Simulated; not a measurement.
# Li4As3: what a guessed cell relaxes into, part 3 of 3

Aim: relax a trial structure of Li4As3 and see where it ends.

DFT PBE, scalar-relativistic, plane waves, PAW. The steps go on from the part before.

## Step 4: Relaxation on the finer mesh

The end of the coarse run is made exact in the group found at a tolerance of 0.06 Å and reduced to its primitive cell.

Input file input.yaml:

```yaml
crystal:
  lattice:
    - [6.1484434936, 0.0, 0.0]
    - [0.0, 6.1484434936, 0.0]
    - [0.0, 0.0, 7.4866615291]
  atoms:
    - { symbol: Li, position: [0.75413676, 0.75413676, 0.0] }
    - { symbol: Li, position: [0.24586324, 0.24586324, 0.0] }
    - { symbol: Li, position: [0.24586324, 0.75413676, 0.0] }
    - { symbol: Li, position: [0.75413676, 0.24586324, 0.0] }
    - { symbol: As, position: [0.5, 0.5, 0.1841312517] }
    - { symbol: As, position: [0.5, 0.5, 0.8158687483] }
    - { symbol: As, position: [0.5, 0.5, 0.5] }
basis:
  ecutwfc: 420
kpoints:
  mp_grid: { grid: [6, 6, 6] }
hamiltonian:
  xc: pbe
scf:
  occupations: { method: gaussian, width: 0.1 }
output:
  forces: true
  stress: true
  eigenvalues: true
  write_density: true
  write_potential: true
  elf: true
  volumetric_format: npy
relax:
  adjacent_minimum: "off"
  f_tol: 0.01
  max_steps: 80
  cell: { stress_tol: 0.05 }
```

Started as:

```sh
$ dft run input.yaml --threads 1 --pin off --max-ram 2048MiB --backend cpu --events-out ev --progress --plain --runs-dir out
```

The program printed:

```text
Warning: RAYON_NUM_THREADS=1 ignored (pool sized by the plan → 1); use --threads N
Engine: dft, aarch64-unknown-linux-gnu
Pseudopotentials: kind: paw
Pseudopotential: Li, paw, valence charge 3, recommended cutoff 420 eV (normal), Li.paw
Pseudopotential: As, paw, valence charge 15, recommended cutoff 420 eV (normal), As.paw
Functional definition: PBE
  parameter kappa = 0.804
  parameter beta = 0.06672455060314922
  exchange = pbe_x(kappa = kappa, mu = beta*pi^2/3)
  correlation = pbe_c(beta = beta)
Crystal: 7 atoms, lattice volume = 283.021 Å³
Basis set: ecut = 420 eV, 5493 PW (Γ), exchange–correlation on 90×90×108 points (8 copies of the dense FFT grid, shifted against one another)
Bands: 36, of which v1, the nominal top of the filled ones, is band 29 counted from 1 (28 counted from 0)
Symmetry: 16 space group operations
Space group: P4/mmm (ITA 123), of the structure as read, at distance tolerance 6.6e-5 Å
k-points: 40 of 216
Non-local potential: Li, projectors of the file, l = 0: 3, l = 1: 2, l = 2: 1
Non-local potential: As, projectors of the file, l = 0: 2, l = 1: 2, l = 2: 3, l = 3: 1
PAW form: soft (Blöchl's): semilocal exchange-correlation on the pseudo side does not see the compensation charge
PAW one-centre angular grid: Li, 110 points (default); XC on 64 Gauss nodes
PAW one-centre angular grid: As, 590 points (default); XC on 64 Gauss nodes
Initial density: superposition of atomic densities (neutral atoms: chi_scale 0, normalization atom), corrected by the library's trained network
Initial wavefunctions: pseudopotential atomic-orbital guess
Functional: x = pbe(κ = 0.804, μ = 0.2195149727645171), c = pbe(β = 0.06672455060314922)
SCF iter   1: F=—  HF=-15385.608317 eV  |F-HF|=—  |Δ(HF+E_count)|=         —  Δρ=6.91e-3  dr2=7.95e-1  ethr=1.77e-3  ⟨swp⟩=8.2  Hψ=6332  notcnv=0
preconditioner: auto → LDOS  [metal: Δε(μ)=0.060 eV  Ē_g=5.490 eV  σ=0.100 eV  W_gap=0.31  n_scr=40 (ndim 8)  ℏωp=8.8 eV  f_vac=0.329  D(μ)=2.48/eV (n_scr^D=6)  β→1.0]
SCF iter   2: F=—  HF=-15385.564881 eV  |F-HF|=—  |Δ(HF+E_count)|=   4.34e-2  Δρ=7.26e-3  dr2=1.01e0  ethr=1.39e-3  ⟨swp⟩=3.0  Hψ=2340  notcnv=0  defer=68
SCF iter   3: F=—  HF=-15385.494879 eV  |F-HF|=—  |Δ(HF+E_count)|=   7.00e-2  Δρ=1.55e-3  dr2=3.94e-2  ethr=1.39e-3  ⟨swp⟩=2.0  Hψ=1768  notcnv=0  defer=69
SCF iter   4: F=—  HF=-15385.491145 eV  |F-HF|=—  |Δ(HF+E_count)|=   3.73e-3  Δρ=3.93e-4  dr2=8.79e-4  ethr=6.92e-5  ⟨swp⟩=1.9  Hψ=1614  notcnv=0  defer=65
SCF iter   5: F=—  HF=-15385.491633 eV  |F-HF|=—  |Δ(HF+E_count)|=   4.88e-4  Δρ=4.56e-4  dr2=3.83e-3  ethr=1.54e-6  ⟨swp⟩=2.0  Hψ=2200  notcnv=0  defer=63
SCF iter   6: F=—  HF=-15385.491363 eV  |F-HF|=—  |Δ(HF+E_count)|=   2.70e-4  Δρ=1.98e-4  dr2=5.90e-4  ethr=1.54e-6  ⟨swp⟩=1.9  Hψ=1507  notcnv=0  defer=60
SCF iter   7: F=—  HF=-15385.491286 eV  |F-HF|=—  |Δ(HF+E_count)|=   7.72e-5  Δρ=6.57e-5  dr2=5.60e-5  ethr=1.04e-6  ⟨swp⟩=1.0  Hψ=1374  notcnv=0  defer=60
SCF iter   8: F=—  HF=-15385.491309 eV  |F-HF|=—  |Δ(HF+E_count)|=   2.34e-5  Δρ=2.01e-5  dr2=3.45e-6  ethr=9.83e-8  ⟨swp⟩=2.0  Hψ=1583  notcnv=0  defer=60
SCF iter   9: F=—  HF=-15385.491310 eV  |F-HF|=—  |Δ(HF+E_count)|=   9.61e-7  Δρ=9.28e-6  dr2=4.63e-7  ethr=6.05e-9  ⟨swp⟩=2.0  Hψ=1868  notcnv=0  defer=60
SCF iter  10: F=-15385.491310 eV  HF=-15385.491310 eV  |F-HF|=4.01e-9  |Δ(HF+E_count)|=   6.12e-8  Δρ=2.06e-6  dr2=1.83e-8  ethr=1.75e-10  ⟨swp⟩=15.6  Hψ=9931  notcnv=0
SCF 1 converged in 10 iterations: F = -15385.491310 eV  dr2 = 1.83e-8
relax step   1: F+E_penalty+E_count = -15385.49131015 eV  Δ(F+E_penalty+E_count) = +0.000e0 eV  max|allowed force component| = 1.931e-1 eV/Å  Δτ_max = 0.0000 Å  P = -0.151 GPa  Ω = 283.021 Å³  (10 SCF iters, dr2 threshold 1.00e-7 eV, accepted)
Crystal: 7 atoms, lattice volume = 280.725 Å³
Basis set: ecut = 420 eV, 5429 PW (Γ), exchange–correlation on 90×90×108 points (8 copies of the dense FFT grid, shifted against one another)
Initial density: handed on by an earlier stage of this run
Initial wavefunctions: those handed on with the density
iter 1 solved again at ethr=3.93e-4 eV; its pass at ethr=3.10e-3 eV (dr2=2.24e-1 eV) is discarded
SCF iter   1: F=—  HF=-15385.531571 eV  |F-HF|=—  |Δ(HF+E_count)|=         —  Δρ=3.69e-3  dr2=2.27e-1  ethr=3.93e-4  ⟨swp⟩=1.0  Hψ=6392  notcnv=0
preconditioner: auto → LDOS  [metal: Δε(μ)=0.035 eV  Ē_g=5.612 eV  σ=0.100 eV  W_gap=0.19  n_scr=40 (ndim 8)  ℏωp=8.9 eV  f_vac=0.320  D(μ)=3.89/eV (n_scr^D=18)  β→1.0]
SCF iter   2: F=—  HF=-15385.501356 eV  |F-HF|=—  |Δ(HF+E_count)|=   3.02e-2  Δρ=1.19e-3  dr2=9.92e-3  ethr=3.93e-4  ⟨swp⟩=2.0  Hψ=1865  notcnv=0  defer=1
SCF iter   3: F=—  HF=-15385.502829 eV  |F-HF|=—  |Δ(HF+E_count)|=   1.47e-3  Δρ=5.02e-4  dr2=1.57e-3  ethr=1.74e-5  ⟨swp⟩=2.5  Hψ=2658  notcnv=0  defer=24
SCF iter   4: F=—  HF=-15385.502625 eV  |F-HF|=—  |Δ(HF+E_count)|=   2.04e-4  Δρ=1.54e-4  dr2=1.70e-4  ethr=2.75e-6  ⟨swp⟩=2.6  Hψ=2172  notcnv=0  defer=24
SCF iter   5: F=—  HF=-15385.502688 eV  |F-HF|=—  |Δ(HF+E_count)|=   6.21e-5  Δρ=7.47e-5  dr2=2.82e-5  ethr=2.99e-7  ⟨swp⟩=2.8  Hψ=2149  notcnv=0  defer=24
SCF iter   6: F=—  HF=-15385.502712 eV  |F-HF|=—  |Δ(HF+E_count)|=   2.46e-5  Δρ=4.17e-5  dr2=8.64e-6  ethr=4.95e-8  ⟨swp⟩=2.0  Hψ=2177  notcnv=0  defer=24
SCF iter   7: F=—  HF=-15385.502714 eV  |F-HF|=—  |Δ(HF+E_count)|=   2.04e-6  Δρ=1.35e-5  dr2=1.72e-6  ethr=1.51e-8  ⟨swp⟩=2.0  Hψ=2177  notcnv=0  defer=24
SCF iter   8: F=-15385.502715 eV  HF=-15385.502715 eV  |F-HF|=2.06e-7  |Δ(HF+E_count)|=   5.45e-7  Δρ=5.43e-6  dr2=4.06e-7  ethr=1.23e-9  ⟨swp⟩=13.1  Hψ=9342  notcnv=0
SCF 2 converged in 8 iterations: F = -15385.502715 eV  dr2 = 4.06e-7
relax step   2: F+E_penalty+E_count = -15385.50271455 eV  Δ(F+E_penalty+E_count) = -1.140e-2 eV  max|allowed force component| = 4.523e-2 eV/Å  Δτ_max = 0.0386 Å  P = -0.009 GPa  Ω = 280.725 Å³  energy of the carried Pulay correction = +7.513e-5 eV  (8 SCF iters, dr2 threshold 7.00e-7 eV, accepted)
Crystal: 7 atoms, lattice volume = 281.987 Å³
Basis set: ecut = 420 eV, 5501 PW (Γ), exchange–correlation on 90×90×108 points (8 copies of the dense FFT grid, shifted against one another)
iter 1 solved again at ethr=3.77e-5 eV; its pass at ethr=3.10e-3 eV (dr2=2.15e-2 eV) is discarded
SCF iter   1: F=—  HF=-15385.505436 eV  |F-HF|=—  |Δ(HF+E_count)|=         —  Δρ=1.12e-3  dr2=2.18e-2  ethr=3.77e-5  ⟨swp⟩=1.2  Hψ=5623  notcnv=0
preconditioner: auto → LDOS  [metal: Δε(μ)=0.004 eV  Ē_g=5.362 eV  σ=0.100 eV  W_gap=0.02  n_scr=40 (ndim 8)  ℏωp=8.7 eV  f_vac=0.323  D(μ)=7.26/eV (n_scr^D=40)  β→1.0]
SCF iter   2: F=—  HF=-15385.503387 eV  |F-HF|=—  |Δ(HF+E_count)|=   2.05e-3  Δρ=3.20e-4  dr2=9.73e-4  ethr=3.77e-5  ⟨swp⟩=1.0  Hψ=1440  notcnv=0
SCF iter   3: F=—  HF=-15385.503558 eV  |F-HF|=—  |Δ(HF+E_count)|=   1.71e-4  Δρ=1.20e-4  dr2=7.78e-5  ethr=1.71e-6  ⟨swp⟩=2.0  Hψ=1797  notcnv=0
SCF iter   4: F=—  HF=-15385.503560 eV  |F-HF|=—  |Δ(HF+E_count)|=   2.28e-6  Δρ=5.94e-5  dr2=1.96e-5  ethr=1.36e-7  ⟨swp⟩=2.0  Hψ=2237  notcnv=0
SCF iter   5: F=—  HF=-15385.503559 eV  |F-HF|=—  |Δ(HF+E_count)|=   1.17e-6  Δρ=2.41e-5  dr2=2.66e-6  ethr=3.44e-8  ⟨swp⟩=2.0  Hψ=2233  notcnv=0
SCF iter   6: F=—  HF=-15385.503562 eV  |F-HF|=—  |Δ(HF+E_count)|=   3.07e-6  Δρ=1.11e-5  dr2=7.74e-7  ethr=4.67e-9  ⟨swp⟩=2.0  Hψ=2279  notcnv=0
SCF iter   7: F=-15385.503562 eV  HF=-15385.503562 eV  |F-HF|=6.66e-8  |Δ(HF+E_count)|=   5.59e-8  Δρ=3.64e-6  dr2=3.45e-8  ethr=2.24e-10  ⟨swp⟩=7.4  Hψ=9285  notcnv=0
SCF 3 converged in 7 iterations: F = -15385.503562 eV  dr2 = 3.45e-8
relax step   3: F+E_penalty+E_count = -15385.50356203 eV  Δ(F+E_penalty+E_count) = -8.475e-4 eV  max|allowed force component| = 3.148e-3 eV/Å  Δτ_max = 0.0105 Å  P = +0.039 GPa  Ω = 281.987 Å³  energy of the carried Pulay correction = +3.376e-5 eV  (7 SCF iters, dr2 threshold 1.28e-7 eV, accepted)
Basis set: ecut = 420 eV, 5501 PW (Γ), exchange–correlation on 90×90×100 points (8 copies of the dense FFT grid, shifted against one another)
Initial wavefunctions: pseudopotential atomic-orbital guess (no wavefunctions were taken with the density)
iter 1 solved again at ethr=7.44e-8 eV; its pass at ethr=3.10e-3 eV (dr2=4.24e-5 eV) is discarded
SCF iter   1: F=—  HF=-15385.503478 eV  |F-HF|=—  |Δ(HF+E_count)|=         —  Δρ=1.26e-5  dr2=1.04e-7  ethr=7.44e-8  ⟨swp⟩=3.3  Hψ=9685  notcnv=0
preconditioner: auto → LDOS  [metal: Δε(μ)=0.013 eV  Ē_g=5.345 eV  σ=0.100 eV  W_gap=0.07  n_scr=40 (ndim 8)  ℏωp=8.7 eV  f_vac=0.323  D(μ)=6.91/eV (n_scr^D=40)  β→1.0]
SCF iter   2: F=—  HF=-15385.503541 eV  |F-HF|=—  |Δ(HF+E_count)|=   6.35e-5  Δρ=2.39e-6  dr2=4.88e-8  ethr=1.82e-10  ⟨swp⟩=2.9  Hψ=2733  notcnv=0
SCF iter   3: F=—  HF=-15385.503541 eV  |F-HF|=—  |Δ(HF+E_count)|=   1.32e-8  Δρ=1.22e-6  dr2=7.56e-9  ethr=8.56e-11  ⟨swp⟩=2.3  Hψ=1864  notcnv=0
SCF iter   4: F=—  HF=-15385.503541 eV  |F-HF|=—  |Δ(HF+E_count)|=   1.93e-8  Δρ=4.98e-7  dr2=1.49e-9  ethr=1.33e-11  ⟨swp⟩=2.0  Hψ=2440  notcnv=0
SCF iter   5: F=—  HF=-15385.503541 eV  |F-HF|=—  |Δ(HF+E_count)|=   1.72e-8  Δρ=2.53e-7  dr2=3.61e-10  ethr=2.61e-12  ⟨swp⟩=2.0  Hψ=2439  notcnv=0
SCF iter   6: F=-15385.503541 eV  HF=-15385.503541 eV  |F-HF|=3.35e-10  |Δ(HF+E_count)|=   1.70e-8  Δρ=9.54e-8  dr2=6.36e-11  ethr=1.00e-12  ⟨swp⟩=6.2  Hψ=6607  notcnv=0
SCF 4 converged in 6 iterations: F = -15385.503541 eV  dr2 = 6.36e-11
relax step   4: F+E_penalty+E_count = -15385.50354130 eV  Δ(F+E_penalty+E_count) = +2.074e-5 eV  max|allowed force component| = 3.171e-3 eV/Å  Δτ_max = 0.0000 Å  P = +0.039 GPa  Ω = 281.987 Å³  stress off target by 4.82e-2 GPa  SCF on the basis re-selected at this cell (its energy is not comparable with the rows above)  (6 SCF iters)
basis re-selected at this cell: Δ(F+E_penalty+E_count) = +2.074e-5 eV, ΔP = +0.000 GPa vs the last step (what re-selecting the basis moved, of the pressure what is left beyond the Pulay correction that the steps carried, after the strain that the cell walked since its last selection, with what the two solves' SCF thresholds leave and, on support functions, any second-order correction that the steps lacked; it is no measure of the basis error at this ecutwfc). The dense FFT grid was sized anew with the basis: this SCF ran on 45×45×50 points, the steps before it on 45×45×54, so part of this shift can come from that change (see relax.cell in the input reference). This SCF's stress stands 4.82e-2 GPa from its target on what of the cell is left free (relax.cell.stress_tol is 5.00e-2 GPa) and its largest allowed force component is 3.17e-3 eV/Å (relax.f_tol is 1.00e-2 eV/Å): within both
WARN: The input density's exchange-correlation potential varies sharply where the density is thin. Do not read a vacuum level from v_tot or v_xc, or from such a field of the output density. On a cell that repeats whose density bears no net charge and no dipole along the vacuum's axis use v_es (v_loc + v_h of the components); under efield.dipole_correction with no amplitude use v_es + v_field, which holds any external_charges[].barrier, or the levels of the report's work_function block, which leave it out; under a non-zero efield.amplitude the vacuum is tilted and has no level; on a cell that repeats and bears such a dipole with no correction it is tilted too, and efield.dipole_correction with no amplitude gives each side of its ramp a level where efield: is served; in a cell that repeats whose density bears a net charge (total_charge, or a fill off its count) it is curved and has none; of a slab under crystal.periodic whose density bears no net charge use v_es, which has a level on each side, short of where the two are joined; of another it falls or rises all the way out and has none; of a slab beside external_charges read slab_vacuum_level instead, which it has where they leave it neutral. The grid or the basis barely resolves most such structure, and the values can differ between equally converged runs; as a rule a tighter scf.convergence.dr2_threshold does not remove it. Where the density itself ripples (under the LDA too) a higher basis.ecutwfc lessens it. The files hold the spikes' plane waves up to the density's cutoff. Files: v_tot and the like, and their columns of v_z.tsv (output.write_potential); v_xc and the like, and their columns of v_comp_z.tsv (output.write_potential_components); where files of the output density stand in their place, no point of their own thin density is over the threshold below, and this is of outcome.potential() and, of a run that writes arrays (npy), the arrays of these names. Measured: with its Gaussian average of σ = 0.25 Å subtracted twice, the exchange-correlation potential is over 0.1 eV at 1457 of the grid points where the equally averaged density (valence and model cores) is under 1e-3 e/Å³, and 1.31 eV at the most among them, at an averaged density of 5.4e-4 e/Å³. See output.write_potential in the manual, Limitations
SCF converged after 6 iterations
Free energy (F): -15385.503541 eV
Harris-Foulkes:  -15385.503541 eV  (|F-HF|=3.35e-10)
Internal energy: -15385.468994 eV  (E = F + TS)
E sigma→0 (E₀):  -15385.486268 eV
Entropy (-TS):   -0.034547 eV (-4.935 meV/atom)
Fermi energy:    0.784050 eV
--- Per-component energies (eV) ---
  E_band       = -1495.430463
  E_kinetic    = 391.019780
  E_local      = -10677.364147  (includes V_loc(G=0)·N_el)
  E_nonlocal   = -2144.964871
  E_hartree    = 5287.647501
  E_xc         = -275.619082
  E_vxc        = -286.217709  (∫ρ·V_xc dr)
  E_paw        = -5588.711035  (= ΣΔE_a)
  E_vpaw       = 646.801948  (= ΣTr[D̂ρ^β])
  E_aug_tail   = 0.000095  (compensation charges beyond the density's cutoff)
  E_ewald      = -2377.477236
  E_smearing   = -0.034547  (= −TS)
  E_closure    = 0.000000  (closes the sum)
  Σ components = -15385.503541   (vs F -15385.503541, Δ=0.00e0)
--- Forces (eV/Å), atoms counted from 1 ---
  atom   1  Li     0.00317055     0.00317055     0.00000000
  atom   2  Li    -0.00317055    -0.00317055    -0.00000000
  atom   3  Li    -0.00317055     0.00317055    -0.00000000
  atom   4  Li     0.00317055    -0.00317055     0.00000000
  atom   5  As     0.00000000     0.00000000     0.00229081
  atom   6  As    -0.00000000     0.00000000    -0.00229081
  atom   7  As     0.00000000     0.00000000     0.00000000
  max |Σ_I F_I| component: 3.90e-18 eV/Å
--- Stress (GPa, compression-positive) ---
        0.034611      -0.000000      -0.000000
       -0.000000       0.034611      -0.000000
       -0.000000      -0.000000       0.048172
  P = ⅓ Tr σ = 0.0391 GPa (0.391 kbar)
--- Band table (eV; the first three rows and the last of 40) ---
  k-point 0: bands = ["-46.2958", "-46.2900", "-46.2900", "-46.2843", "-35.2374", "-35.1492", "-35.1492", "-35.1052", "-35.1051", "-34.8623", "-34.8605", "-34.8369", "-34.8369", "-34.8167", "-34.8167", "-34.7186", "-34.7172", "-34.7142", "-34.7128", "-11.9120", "-9.5686", "-8.8432", "-2.3196", "-2.3196", "-1.3422", "-0.2331", "-0.2331", "-0.2132", "-0.0438", "0.5241", "0.5241", "1.3355", "3.1033", "4.0715", "4.0715", "4.1288"]
  k-point 1: bands = ["-46.2958", "-46.2900", "-46.2900", "-46.2843", "-35.2361", "-35.1493", "-35.1493", "-35.1052", "-35.1052", "-34.8839", "-34.8402", "-34.8358", "-34.8358", "-34.8178", "-34.8178", "-34.7186", "-34.7172", "-34.7142", "-34.7128", "-11.8453", "-10.0671", "-8.2153", "-2.5216", "-2.2520", "-2.2520", "-0.6365", "-0.6365", "-0.0290", "0.9689", "0.9689", "1.0916", "1.3440", "2.9149", "4.0769", "4.0769", "4.3033"]
  k-point 2: bands = ["-46.2958", "-46.2900", "-46.2900", "-46.2843", "-35.2336", "-35.1494", "-35.1494", "-35.1052", "-35.1052", "-34.9012", "-34.8330", "-34.8330", "-34.8254", "-34.8205", "-34.8205", "-34.7186", "-34.7172", "-34.7142", "-34.7127", "-11.6562", "-10.6593", "-7.2754", "-3.9024", "-2.0563", "-2.0563", "-1.1781", "-1.1781", "0.0052", "1.3614", "1.5659", "1.5659", "2.3405", "3.2306", "4.0831", "4.0831", "4.4553"]
  k-point 39: bands = ["-46.2916", "-46.2900", "-46.2900", "-46.2885", "-35.2323", "-35.1494", "-35.1494", "-35.1052", "-35.1051", "-34.9079", "-34.8309", "-34.8309", "-34.8225", "-34.8225", "-34.8201", "-34.7186", "-34.7172", "-34.7142", "-34.7127", "-11.4688", "-10.9675", "-6.6706", "-4.6315", "-2.1958", "-2.1958", "-1.6732", "-1.6732", "0.7777", "1.6975", "1.6975", "2.6517", "2.6517", "3.2417", "4.3171", "5.3662", "5.5386"]
--- Relaxed structure (3 steps of the walk, 3 accepted, 1 SCFs on fresh bases) ---
  F+E_penalty+E_count = -15385.50354130 eV   max|allowed force component| = 3.171e-3 eV/Å   (the final SCF, on the basis selected at the relaxed cell)
  cell:  # Å, volume = 281.9869 Å³
    - [6.1704091836772275, -4.508923046241517e-35, 0.0]
    - [-4.508923046241517e-35, 6.1704091836772275, 0.0]
    - [0.0, 0.0, 7.406294767140438]
  atoms:
    - { symbol: Li, position: [0.757365874907501, 0.757365874907501, 8.275305303372291e-21] }
    - { symbol: Li, position: [0.24263412509249907, 0.24263412509249907, 8.275305303372291e-21] }
    - { symbol: Li, position: [0.24263412509249907, 0.7573658749075007, 8.275305303372291e-21] }
    - { symbol: Li, position: [0.7573658749075007, 0.24263412509249907, 8.275305303372291e-21] }
    - { symbol: As, position: [0.49999999999999994, 0.49999999999999994, 0.18405714255153652] }
    - { symbol: As, position: [0.49999999999999994, 0.49999999999999994, 0.8159428574484634] }
    - { symbol: As, position: [0.49999999999999994, 0.49999999999999994, 0.5] }
```

Wall time 3.3 min (1 thread of Arm Neoverse N1, shared host); peak memory 0.66 GiB.

Step by step:

| step | E - E(step 1) (eV/cell) | largest force component (eV/Å) | pressure (GPa) | volume (Å³) |
| --- | --- | --- | --- | --- |
| 1 | 0.0000 | 0.1931 | -0.15 | 283.02 |
| 2 | -0.0114 | 0.0452 | -0.01 | 280.73 |
| 3 | -0.0123 | 0.0031 | 0.04 | 281.99 |
| 4 | -0.0122 | 0.0032 | 0.04 | 281.99 |

Step 1 is the start. Step 4 repeats the geometry before it on a plane-wave basis chosen anew for that cell, so its energy need not be comparable with the rows above.

|  | before | after | change |
| --- | --- | --- | --- |
| a (Å) | 6.148 | 6.170 | +0.4 % |
| b (Å) | 6.148 | 6.170 | +0.4 % |
| c (Å) | 7.487 | 7.406 | -1.1 % |
| volume (Å³/atom) | 40.43 | 40.28 | -0.4 % |
| shortest distance (Å) | 2.365 | 2.340 | -1.1 % |
| space group (0.01 Å) | P4/mmm | P4/mmm | same |

The run keeps the 16 symmetry operations of the start, so it could not have lowered the symmetry.

Density in a lattice plane of the grid's cell (edges 6.17 and 6.17 Å, at 0.000 of the third edge), which holds Li.

Ten even steps from '0' (0.02 e/Å³) to '9' (8.15 e/Å³):
```
000000000000000000000000
000000000000000000000000
000000000000000000000000
000004620000000002640000
000017950000000005971000
000002410000000001420000
000000000000000000000000
000000000000000000000000
000000000000000000000000
000000000000000000000000
000000000000000000000000
000000000000000000000000
000000000000000000000000
000002410000000001420000
000017950000000005971000
000004620000000002640000
000000000000000000000000
000000000000000000000000
000000000000000000000000
000000000000000000000000
```
Columns run along the first of these edges and rows up along the second, over one cell in 24 and 20 even steps from the bottom left corner. Atoms in the plane (fractional): Li at (0.76, 0.76), Li at (0.24, 0.24), Li at (0.24, 0.76), Li at (0.76, 0.24).

ELF in the same plane.

Values, 12 rows by 12 columns:
```
1.00 0.96 0.38 0.09 0.08 0.17 0.20 0.17 0.08 0.09 0.38 0.96
0.97 0.38 0.14 0.71 0.06 0.08 0.21 0.08 0.06 0.71 0.14 0.38
0.81 0.09 0.71 0.98 0.34 0.13 0.30 0.13 0.34 0.98 0.71 0.09
0.52 0.08 0.06 0.34 0.05 0.30 0.34 0.30 0.05 0.34 0.06 0.08
0.30 0.17 0.08 0.13 0.30 0.34 0.34 0.34 0.30 0.13 0.08 0.17
0.24 0.20 0.21 0.30 0.34 0.34 0.33 0.34 0.34 0.30 0.21 0.20
0.30 0.17 0.08 0.13 0.30 0.34 0.34 0.34 0.30 0.13 0.08 0.17
0.52 0.08 0.06 0.34 0.05 0.30 0.34 0.30 0.05 0.34 0.06 0.08
0.81 0.09 0.71 0.98 0.34 0.13 0.30 0.13 0.34 0.98 0.71 0.09
0.97 0.38 0.14 0.71 0.06 0.08 0.21 0.08 0.06 0.71 0.14 0.38
1.00 0.96 0.38 0.09 0.08 0.17 0.20 0.17 0.08 0.09 0.38 0.96
1.00 1.00 0.97 0.81 0.52 0.30 0.24 0.30 0.52 0.81 0.97 1.00
```
Columns run along the first of these edges and rows up along the second, over one cell in 12 and 12 even steps from the bottom left corner. Atoms in the plane (fractional): Li at (0.76, 0.76), Li at (0.24, 0.24), Li at (0.24, 0.76), Li at (0.76, 0.24).

Both are smooth fields of the valence electrons: close to the nuclei they are not physical.

Maxima of ELF outside the ion cores: 1.00 between the atoms, 2.0 Å from Li; 0.81 beside As, off the lines to its neighbours, 1.3 Å from As.

## Step 5: Summary of results

The summary covers parts 1 to 3. Changes of volume or cell count from the first structure of part 1.

| quantity | value |
| --- | --- |
| symmetry at the end (tolerance 0.05 Å) | space group P4/mmm (No. 123) |
| conventional cell | a = 6.170 Å, b = 6.170 Å, c = 7.406 Å, α = 90.00°, β = 90.00°, γ = 90.00° |
| volume | 40.28 Å³/atom |
| energy over the elements | +0.24 eV/atom |
| gap on the mesh | none (metal) |

**Reading.** The space group P4/mmm (No. 123) is kept, and the volume per atom grows by 101.7 % from the first guess. The formation energy is positive, so the separate elements lie lower. No finished test with a distortion of lower symmetry is shown, so the end may be a saddle point. Where forces pass 15 eV/Å atoms stand far too close, the PAW spheres overlap strongly and those numbers are rough.
